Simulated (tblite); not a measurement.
# triplet CH5CuO: levels of theory compared

We compute a comparison of 3 runs (IPEA1-xTB, GFN2-xTB, GFN1-xTB) of triplet CH5CuO. 

The calculation is run with tblite 0.8.0.

## Step 1: The molecule

CH5CuO: 8 atoms, total charge 0, spin state triplet. As SMILES of the parent species, `[CH3][Cu-][OH2+]`. Geometry: a GFN2-xTB relaxation, a rough one for these elements and not checked as a minimum. This is one conformer, not always the lowest. That shape belongs to the parent species and isn't relaxed for this state.

Bond lengths: C1–Cu2 1.928 Å, Cu2–O3 1.917 Å, C1–H4 1.093 Å, C1–H5 1.092 Å, C1–H6 1.092 Å, O3–H7 0.971 Å, O3–H8 0.971 Å. Angles: C1–Cu2–O3 179.8°, Cu2–C1–H4 114.0°, Cu2–C1–H5 113.6°, Cu2–C1–H6 113.0°, Cu2–O3–H7 101.5°, Cu2–O3–H8 101.4°, H4–C1–H5 105.1°, H4–C1–H6 105.1°, H5–C1–H6 105.1°, H7–O3–H8 109.2°.

## Step 2: Energy and forces at IPEA1-xTB (run 1)

File script.py:

```python
# IPEA1-xTB energy and gradient with ASE
import json
import numpy as np
from ase import Atoms
from ase.units import Bohr
from tblite.ase import TBLite
from ase.units import Hartree
from ase.units import Debye

molecule = Atoms(["C", "Cu", "O", "H", "H", "H", "H", "H"], positions=Bohr * np.array([
    [-1.382240, 2.475277, -0.893255],
    [0.534415, -0.484734, 0.020201],
    [2.446326, -3.428889, 0.916574],
    [-2.455945, 3.296967, 0.667036],
    [-2.770830, 2.134257, -2.381244],
    [-0.202446, 4.012285, -1.601864],
    [2.579004, -3.237025, 2.736512],
    [1.251736, -4.768138, 0.536040],
]))
start = molecule.get_positions()

molecule.calc = TBLite(
    method="IPEA1-xTB",
    charge=0,
    multiplicity=3,
    accuracy=0.1,
    spin_polarization=1.0,
    verbosity=0,
)
print(f"E: {molecule.get_potential_energy() / Hartree:.6f} Eh")
print(f"Dipole: {np.linalg.norm(molecule.get_dipole_moment()) / Debye:.4f} D")
for a, q in zip(molecule, molecule.get_charges()):
    print(f"{a.symbol}{a.index + 1} {q:+.4f}")
print("Forces (eV/angstrom):")
for a, F in zip(molecule, molecule.get_forces()):
    print(f"{a.symbol:<2} {F[0]:11.6f} {F[1]:11.6f} {F[2]:11.6f}")
json.dump(dict(energy=molecule.get_potential_energy(), forces=molecule.get_forces().tolist(), dipole=molecule.get_dipole_moment().tolist(), charges=molecule.get_charges().tolist(),
               symbols=molecule.get_chemical_symbols(), start=start.tolist(), final=molecule.positions.tolist()), open("results.json", "w"))
```

Started as:

```
$ python script.py
```

The log of the run:

```text
E: -14.308390 Eh
Dipole: 2.0723 D
C1 -0.1493
Cu2 +0.3109
O3 -0.3719
H4 +0.0196
H5 +0.0207
H6 +0.0202
H7 +0.0747
H8 +0.0750
Forces (eV/angstrom):
C    -0.787977    1.541599   -0.568102
Cu   -0.181181    0.576788   -0.290564
O     0.115926   -0.716085    0.439189
H    -0.162945    0.071226    0.337648
H    -0.269534   -0.108433   -0.296833
H     0.208774    0.369508   -0.165938
H     0.291176   -1.152124   -0.142934
H     0.785762   -0.582480    0.687532
```

It took 0.33 s on 1 thread of Intel Xeon at 2.70GHz, shared host.

## Step 3: Energy and forces at GFN2-xTB (run 2)

File start.xyz:

```xyz
8
start geometry
C     -0.731450     1.309860    -0.472690
Cu     0.282800    -0.256510     0.010690
O      1.294540    -1.814490     0.485030
H     -1.299630     1.744680     0.352980
H     -1.466260     1.129400    -1.260100
H     -0.107130     2.123210    -0.847670
H      1.364750    -1.712960     1.448100
H      0.662390    -2.523190     0.283660
```

File calc.py:

```python
"""GFN2-xTB energy and gradient"""
import json
import numpy as np
from tblite.interface import Calculator
from tblite.interface import symbols_to_numbers

symbols = list(map(str, np.loadtxt("start.xyz", skiprows=2, usecols=0, dtype=str, ndmin=1)))
numbers = np.array(symbols_to_numbers(symbols))
positions = np.loadtxt("start.xyz", skiprows=2, usecols=(1, 2, 3), ndmin=2) / 0.529177210903

tb = Calculator("GFN2-xTB", numbers, positions, charge=0, uhf=2)
tb.set("verbosity", 0)
tb.set("accuracy", 0.1)
sp = tb.singlepoint()

print(f"Energy: {sp.get('energy'):.8f} Eh")
eps = np.atleast_2d(sp.get("orbital-energies")) * 27.211386
occ = np.atleast_2d(sp.get("orbital-occupations"))
filled = occ.sum(axis=0) if eps.shape[0] == 1 else occ[0]
homo = np.nonzero(filled > 0.5)[0].max()
print(f"HOMO {eps[0, homo]:.4f} eV")
if homo + 1 < eps.shape[1]:
    print(f"LUMO {eps[0, homo + 1]:.4f} eV, gap {eps[0, homo + 1] - eps[0, homo]:.4f} eV")
mu = sp.get("dipole") * 2.541746
print(f"dipole: {np.linalg.norm(mu):.4f} D, components " + " ".join(f"{c:.4f}" for c in mu))
q = sp.get("charges")
g = sp.get("gradient")
print("atom     charge      dE/dx        dE/dy        dE/dz   (Eh/bohr)")
for i, s in enumerate(symbols):
    print(f"{s:<2}{i + 1:<3} {q[i]:9.4f} {g[i, 0]:12.7f} {g[i, 1]:12.7f} {g[i, 2]:12.7f}")
print(f"gradient norm {np.linalg.norm(g):.6f} Eh/bohr")
out = {k: np.asarray(sp.get(k)).tolist() for k in ("energy", "gradient", "charges", "dipole", "orbital-energies", "orbital-occupations")}
out.update(symbols=symbols, positions=(positions * 0.529177210903).tolist())
json.dump(out, open("results.json", "w"))
```

Started as:

```
$ python calc.py
```

The log of the run:

```text
Energy: -12.39907707 Eh
HOMO -6.6542 eV
LUMO -3.0568 eV, gap 3.5974 eV
dipole: 6.1552 D, components 1.5097 -5.2757 2.7882
atom     charge      dE/dx        dE/dy        dE/dz   (Eh/bohr)
C 1     -0.1193    0.0050175   -0.0074539    0.0019103
Cu2     -0.3335   -0.0017460   -0.0009305    0.0033274
O 3     -0.3382    0.0038782   -0.0030035   -0.0003045
H 4      0.0377    0.0003031   -0.0007754   -0.0015692
H 5      0.0349   -0.0007072    0.0025061    0.0004664
H 6      0.0417   -0.0007850   -0.0023048    0.0005432
H 7      0.3378   -0.0033597    0.0050680   -0.0028456
H 8      0.3389   -0.0026008    0.0068939   -0.0015280
gradient norm 0.015543 Eh/bohr
```

Wall time 0.33 s (1 thread of Intel Xeon at 2.70GHz, shared host).

## Step 4: Energy and forces at GFN1-xTB (run 3)

File molecule.xyz:

```xyz
8

C     -0.731450     1.309860    -0.472690
Cu     0.282800    -0.256510     0.010690
O      1.294540    -1.814490     0.485030
H     -1.299630     1.744680     0.352980
H     -1.466260     1.129400    -1.260100
H     -0.107130     2.123210    -0.847670
H      1.364750    -1.712960     1.448100
H      0.662390    -2.523190     0.283660
```

File script.py:

```python
"""GFN1-xTB energy and gradient"""
import json
import numpy as np
from tblite.interface import Calculator
from tblite.interface import symbols_to_numbers

symbols = list(map(str, np.loadtxt("molecule.xyz", skiprows=2, usecols=0, dtype=str, ndmin=1)))
numbers = np.array(symbols_to_numbers(symbols))
positions = np.loadtxt("molecule.xyz", skiprows=2, usecols=(1, 2, 3), ndmin=2) / 0.529177210903

tb = Calculator("GFN1-xTB", numbers, positions, charge=0, uhf=2)
tb.set("verbosity", 0)
tb.set("accuracy", 0.1)
wfn = tb.singlepoint()

print(f"Total energy: {wfn.get('energy') * 627.5095:.8f} kcal/mol")
eps = np.atleast_2d(wfn.get("orbital-energies")) * 27.211386
occ = np.atleast_2d(wfn.get("orbital-occupations"))
filled = occ.sum(axis=0) if eps.shape[0] == 1 else occ[0]
homo = np.nonzero(filled > 0.5)[0].max()
print("  MO   occupation   energy/eV")
for i in range(max(0, homo - 4), min(eps.shape[1], homo + 5)):
    print(f"{i + 1:4d} {filled[i]:10.4f} {eps[0, i]:12.4f}")
mu = wfn.get("dipole") * 2.541746
print(f"dipole: {np.linalg.norm(mu):.4f} D, components " + " ".join(f"{c:.4f}" for c in mu))
q = wfn.get("charges")
g = wfn.get("gradient")
print("atom     charge      dE/dx        dE/dy        dE/dz   (Eh/bohr)")
for i, s in enumerate(symbols):
    print(f"{s:<2}{i + 1:<3} {q[i]:9.4f} {g[i, 0]:12.7f} {g[i, 1]:12.7f} {g[i, 2]:12.7f}")
print(f"gradient norm {np.linalg.norm(g):.6f} Eh/bohr")
out = {k: np.asarray(wfn.get(k)).tolist() for k in ("energy", "gradient", "charges", "dipole", "orbital-energies", "orbital-occupations")}
out.update(symbols=symbols, positions=(positions * 0.529177210903).tolist())
json.dump(out, open("results.json", "w"))
```

Started as:

```
$ python script.py
```

The log of the run:

```text
Total energy: -8641.35665530 kcal/mol
  MO   occupation   energy/eV
  10     2.0000     -11.4503
  11     2.0000     -11.3908
  12     2.0000     -11.3624
  13     1.0000     -10.7309
  14     1.0000      -4.7772
  15     0.0000      -4.2507
  16     0.0000      -3.8190
  17     0.0000      -3.1687
  18     0.0000      -1.0499
dipole: 0.1983 D, components 0.0978 0.0803 -0.1527
atom     charge      dE/dx        dE/dy        dE/dz   (Eh/bohr)
C 1     -0.2685    0.0082063   -0.0350383    0.0182044
Cu2      0.3981    0.0291304   -0.0019296   -0.0162072
O 3     -0.5457   -0.0468341    0.0155329    0.0176084
H 4      0.0230   -0.0034071    0.0071820   -0.0031274
H 5      0.0347   -0.0002894    0.0055305    0.0002855
H 6      0.0402   -0.0033281   -0.0030184    0.0013816
H 7      0.1588    0.0085713    0.0061623   -0.0085530
H 8      0.1594    0.0079506    0.0055786   -0.0095923
gradient norm 0.077349 Eh/bohr
```

It took 0.23 s on 1 thread of Intel Xeon at 2.70GHz, shared host.

## Step 5: Overview of the runs

```
run      level  spin polarization  energy (Eh)  dipole moment (D)  largest force (eV/Å)  wall time
  1  IPEA1-xTB                  1   -14.308390               2.07                 1.822     0.33 s
  2   GFN2-xTB                  –   -12.399077               6.16                 0.472     0.33 s
  3   GFN1-xTB                  –   -13.770878               0.20                 2.694     0.23 s
```

## Step 6: What came out

| quantity | value |
| --- | --- |
| run 3: total energy | -13.77088 Eh |
| run 3: dipole moment | 0.20 D |
| run 3: HOMO energy (α spin) | -4.78 eV |
| run 3: LUMO energy (α spin) | -4.25 eV |
| run 3: largest force on an atom | 2.694 eV/Å |

**Reading.** The dipole moment runs from 0.20 D (GFN1-xTB) to 6.16 D (GFN2-xTB). A spread this wide suggests that the runs stand on different electronic states. All runs together took 0.89 s, the longest 0.33 s.
